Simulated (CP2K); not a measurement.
# CH4AlO2 (SMILES C[O][Al][OH]): PM6

What is the vertical doublet–quartet gap of CH4AlO2 at PM6? 

The calculation is run with CP2K 2026.2.

6 further runs of the same task are left out: 5 that didn't finish, 1 set aside as unsound or not needed.

### 1 Starting point

CH4AlO2: 8 atoms, total charge 0, spin state doublet. SMILES: `C[O][Al][OH]`. The coordinates come from a PBE0-D4/def2-TZVP relaxation. This is one conformer, not always the lowest.

Bond lengths: C1–O2 1.394 Å, O2–Al3 1.683 Å, Al3–O4 1.701 Å, C1–H5 1.097 Å, C1–H6 1.095 Å, C1–H7 1.095 Å, O4–H8 0.956 Å. Angles: C1–O2–Al3 139.7°, O2–Al3–O4 116.5°, O2–C1–H5 112.7°, O2–C1–H6 110.1°, O2–C1–H7 110.0°, Al3–O4–H8 121.5°, H5–C1–H6 108.0°, H5–C1–H7 108.0°, H6–C1–H7 107.9°.

### 2 A single-point energy at PM6

Input file mol.inp:

```
&FORCE_EVAL
    METHOD QUICKSTEP
    &DFT
        MULTIPLICITY 2
        LSD T
        &QS
            METHOD PM6
            EPS_DEFAULT 1.0E-10
            &SE
                &COULOMB
                    CUTOFF [angstrom] 50
                    RC_RANGE [angstrom] 0
                &END COULOMB
                &EXCHANGE
                    CUTOFF [angstrom] 50
                    RC_RANGE [angstrom] 0
                &END EXCHANGE
            &END SE
        &END QS
        &POISSON
            PERIODIC NONE
            POISSON_SOLVER ANALYTIC
        &END POISSON
        &SCF
            SCF_GUESS ATOMIC
            EPS_SCF 1.0E-07
            MAX_SCF 80
            &DIAGONALIZATION
                ALGORITHM STANDARD
            &END DIAGONALIZATION
            &MIXING
                METHOD DIRECT_P_MIXING
                ALPHA 0.4
            &END MIXING
        &END SCF
        &PRINT
            &MOMENTS
                PERIODIC F
                REFERENCE COM
                MAX_MOMENT 1
            &END MOMENTS
            &MO ON
                ENERGIES T
                OCCUPATION_NUMBERS T
                NDIGITS 6
                &EACH
                    QS_SCF 0
                &END EACH
                ADD_LAST NUMERIC
            &END MO
            &HIRSHFELD OFF
            &END HIRSHFELD
        &END PRINT
    &END DFT
    &SUBSYS
        &CELL
            ABC 13.7 17.1 15.2
            PERIODIC NONE
        &END CELL
        &COORD
            UNIT bohr
            C      0.5531228     2.5811769    -1.2659275
            O     -0.0676522     0.5338476     0.2726875
            Al    -0.1182969    -2.6448607     0.1757445
            O     -1.1374262    -4.1420907     2.8306208
            H      1.2494869     1.9998972    -3.1291975
            H     -1.1062457     3.7839876    -1.5510872
            H      2.0220070     3.7255951    -0.3637723
            H     -1.2213300    -5.9450784     2.9256740
        &END COORD
        &TOPOLOGY
            &CENTER_COORDINATES
            &END CENTER_COORDINATES
        &END TOPOLOGY
    &END SUBSYS
&END FORCE_EVAL

&GLOBAL
    PROJECT_NAME mol
    RUN_TYPE ENERGY
    PRINT_LEVEL MEDIUM
&END GLOBAL
```

The run is started by

```
OMP_NUM_THREADS=1 cp2k.psmp -i mol.inp -o mol.out
```

Standard output:

```text
CP2K| version string:                                       CP2K version 2026.2
[...]
 GLOBAL| Method name                                                        CP2K
[...]
 GLOBAL| Run type                                                         ENERGY
[...]
                             - Atoms:                                          8
[...]
                             - Spherical basis functions:                     25
[...]
 Number of electrons:                                                         12
[...]
     1 P_Mix/Diag. 0.40E+00    0.0     0.40211136       -24.3142288220 -2.43E+01
[...]
    25 DIIS/Diag.  0.56E-07    0.0     0.00000009       -29.8125410499 -1.39E-13
  *** SCF run converged in    25 steps ***
  Core-core repulsion energy [eV]:                           1195.03726075866552
  Core Hamiltonian energy [eV]:                             -1370.31397191210294
  Two-electron integral energy [eV]:                        -1271.92757419043619
  Electronic energy [eV]:                                   -2006.27775900732081
  Total energy [eV]:                                         -811.24049824865540
  Atomic reference energy [eV]:                               807.56624703904231
  Heat of formation [kcal/mol]:                               -84.73025247885671
[...]
 SE_DIPOLE| Moment [Debye]         -1.03471018       1.00228341       2.88302060
 SE_DIPOLE| Derivative [a.u.]       0.00000000       0.00000000       0.00000000
 ENERGY| Total FORCE_EVAL ( QS ) energy [hartree]            -29.812541049917812
[...]
```

It took 0.32 s on 1 thread of Arm Neoverse V1, shared host; peak memory 0.14 GiB.

### 3 The quartet at the same level

Input file qs.inp:

```
&GLOBAL
  PROJECT qs
  RUN_TYPE ENERGY
  PRINT_LEVEL MEDIUM
&END GLOBAL

&FORCE_EVAL
  METHOD QS
  &DFT
    MULTIPLICITY 4
    LSD T
    &QS
      METHOD PM6
      EPS_DEFAULT 1.0E-10
      &SE
        &COULOMB
          CUTOFF [angstrom] 50
          RC_RANGE [angstrom] 0
        &END COULOMB
        &EXCHANGE
          CUTOFF [angstrom] 50
          RC_RANGE [angstrom] 0
        &END EXCHANGE
      &END SE
    &END QS
    &POISSON
      PERIODIC NONE
      POISSON_SOLVER ANALYTIC
    &END POISSON
    &SCF
      SCF_GUESS ATOMIC
      EPS_SCF 1.0E-07
      MAX_SCF 80
      &DIAGONALIZATION
        ALGORITHM STANDARD
      &END DIAGONALIZATION
      &MIXING
        METHOD DIRECT_P_MIXING
        ALPHA 0.4
      &END MIXING
    &END SCF
    &PRINT
      &MOMENTS
        PERIODIC F
        REFERENCE COM
        MAX_MOMENT 1
      &END MOMENTS
      &MO ON
        ENERGIES T
        OCCUPATION_NUMBERS T
        NDIGITS 6
        &EACH
          QS_SCF 0
        &END EACH
        ADD_LAST NUMERIC
      &END MO
      &HIRSHFELD OFF
      &END HIRSHFELD
    &END PRINT
  &END DFT
  &SUBSYS
    &CELL
      ABC 13.7 17.1 15.2
      PERIODIC NONE
    &END CELL
    &COORD
      UNIT bohr
      C      0.5531228     2.5811769    -1.2659275
      O     -0.0676522     0.5338476     0.2726875
      Al    -0.1182969    -2.6448607     0.1757445
      O     -1.1374262    -4.1420907     2.8306208
      H      1.2494869     1.9998972    -3.1291975
      H     -1.1062457     3.7839876    -1.5510872
      H      2.0220070     3.7255951    -0.3637723
      H     -1.2213300    -5.9450784     2.9256740
    &END COORD
    &TOPOLOGY
      &CENTER_COORDINATES
      &END CENTER_COORDINATES
    &END TOPOLOGY
  &END SUBSYS
&END FORCE_EVAL
```

The run is started by

```
OMP_NUM_THREADS=1 cp2k.psmp -i qs.inp > qs.out 2>&1
```

Standard output:

```text
CP2K| version string:                                       CP2K version 2026.2
[...]
 GLOBAL| Method name                                                        CP2K
[...]
 GLOBAL| Run type                                                         ENERGY
[...]
                             - Atoms:                                          8
[...]
                             - Spherical basis functions:                     25
[...]
 Number of electrons:                                                         13
[...]
     1 P_Mix/Diag. 0.40E+00    0.0     0.50751339       -24.3142288220 -2.43E+01
[...]
    28 DIIS/Diag.  0.31E-06    0.0     0.00000007       -29.6747019768 -1.03E-12
  *** SCF run converged in    28 steps ***
  Core-core repulsion energy [eV]:                           1195.03726075866552
  Core Hamiltonian energy [eV]:                             -1350.27199132346846
  Two-electron integral energy [eV]:                        -1304.50995150690665
  Electronic energy [eV]:                                   -2002.52696707692166
  Total energy [eV]:                                         -807.48970631825614
  Atomic reference energy [eV]:                               807.56624703904231
  Heat of formation [kcal/mol]:                                 1.76507109262373
[...]
 SE_DIPOLE| Moment [Debye]         -0.57858244       0.65499924       1.64497850
 SE_DIPOLE| Derivative [a.u.]       0.00000000       0.00000000       0.00000000
 ENERGY| Total FORCE_EVAL ( QS ) energy [hartree]            -29.674701976750075
[...]
```

Run time: 0.34 s. Hardware: 1 thread of Arm Neoverse V1, shared host; peak memory 0.14 GiB.

### 4 Summary of results

Level: PM6.

| quantity | value |
| --- | --- |
| doublet: total energy | -29.81254 Eh |
| doublet: dipole moment | 3.22 D |
| doublet: HOMO energy (highest over α and β) | -7.57 eV |
| doublet: heat of formation | -84.7 kcal/mol |
| quartet: total energy | -29.67470 Eh |
| quartet: dipole moment | 1.86 D |
| quartet: HOMO energy (highest over α and β) | -6.31 eV |
| quartet: heat of formation | 1.8 kcal/mol |
| vertical energy of the quartet above the doublet | 3.751 eV |

In words: At this shape the quartet lies 3.75 eV (362 kJ/mol) above the doublet.
